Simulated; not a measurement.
C2H6INSi, SMILES NC=C[SiH2]I, a ladder of methods at one geometry

Run with the Python package of the program (0.2.0).

Script `c2h6insi_methods.py`:
```python
from pathlib import Path
import warnings

import dft as az
import numpy as np

warnings.simplefilter("ignore", az.DeckWarning)

geometry_ang = [
    ("N", (-0.5582, -1.8398, 0.2896)),
    ("C", (-0.1927, -0.7407, 1.0342)),
    ("C", (0.2765, 0.4429, 0.6409)),
    ("Si", (0.7092, 1.0998, -1.0229)),
    ("I", (-0.6728, 3.1357, -1.3244)),
    ("H", (-0.8326, -1.5645, -0.6914)),
    ("H", (-1.2956, -2.365, 0.7262)),
    ("H", (-0.2468, -0.9257, 2.0962)),
    ("H", (0.5965, 1.1622, 1.4734)),
    ("H", (2.0758, 1.4185, -1.1565)),
    ("H", (0.2061, 0.1196, -2.0446)),
]
mol = az.Crystal.molecule()
for symbol, xyz in geometry_ang:
    mol = mol.atom(symbol, xyz)

calc = mol.calculation().basis(gaussian="def2-SVP")

print("functional    E (Ha)        dipole (D)   HOMO (eV)  LUMO (eV)")
for name in ["lda", "lc_wpbe", "r2scan", "blyp", "hse06", "r2scan0"]:
    report = calc.functional(name).forces().orbitals().run(threads=1, pin="off", runs_dir="runs").report
    lines = Path(report["orbitals_path"]).read_text().splitlines()
    field_of = lambda key: [line.split("=")[1].strip() for line in lines if line.startswith(key)]
    orbitals = [(27.211386 * float(e), s, float(n)) for e, s, n in zip(field_of("Ene="), field_of("Spin="), field_of("Occup="))]
    homo = max(e for e, _, n in orbitals if n > 0.5)
    lumo = min(e for e, _, n in orbitals if n < 0.5)
    dipole = 4.803205 * np.linalg.norm(report["charge_distribution"]["dipole_moment_e_ang"])
    print(f"{name:10s} {report['free_energy_ev'] / 27.211386246:14.6f} {dipole:9.3f} {homo:11.3f} {lumo:10.3f}")
```

```console
$ python c2h6insi_methods.py
functional    E (Ha)        dipole (D)   HOMO (eV)  LUMO (eV)
lda           -718.814954     3.221      -5.464     -1.581
lc_wpbe       -721.446772     3.164      -9.102      1.599
r2scan        -721.601292     3.247      -5.622     -1.197
blyp          -721.460784     3.093      -5.117     -1.149
hse06         -721.309488     3.155      -6.119     -0.922
r2scan0       -721.558213     3.213      -6.700     -0.460
```

Notes:
- Total energies depend on the basis set; only differences at equal settings carry meaning.
- The geometry is a force-field or estimated start, not a minimum of this method, and the basis set is short of its limit. A lower total doesn't mark the better method: functionals have no common bound, and MP2 and coupled cluster aren't variational.
- def2 sets replace the cores of elements past krypton by effective core potentials.
- Levels such as HOMO and LUMO are orbital energies: with these approximate functionals they aren't the ionisation energy and electron affinity, and their gap isn't the fundamental gap.
- hse06 follows the composition of plane-wave codes, whose totals differ by tens of mHa, up to about 0.1 Ha, from the form usual in Gaussian-basis programs (wpbeh).
- Timing: 36 s on 1 thread of Arm Neoverse V2 (shared host), peak memory 0.37 GiB.
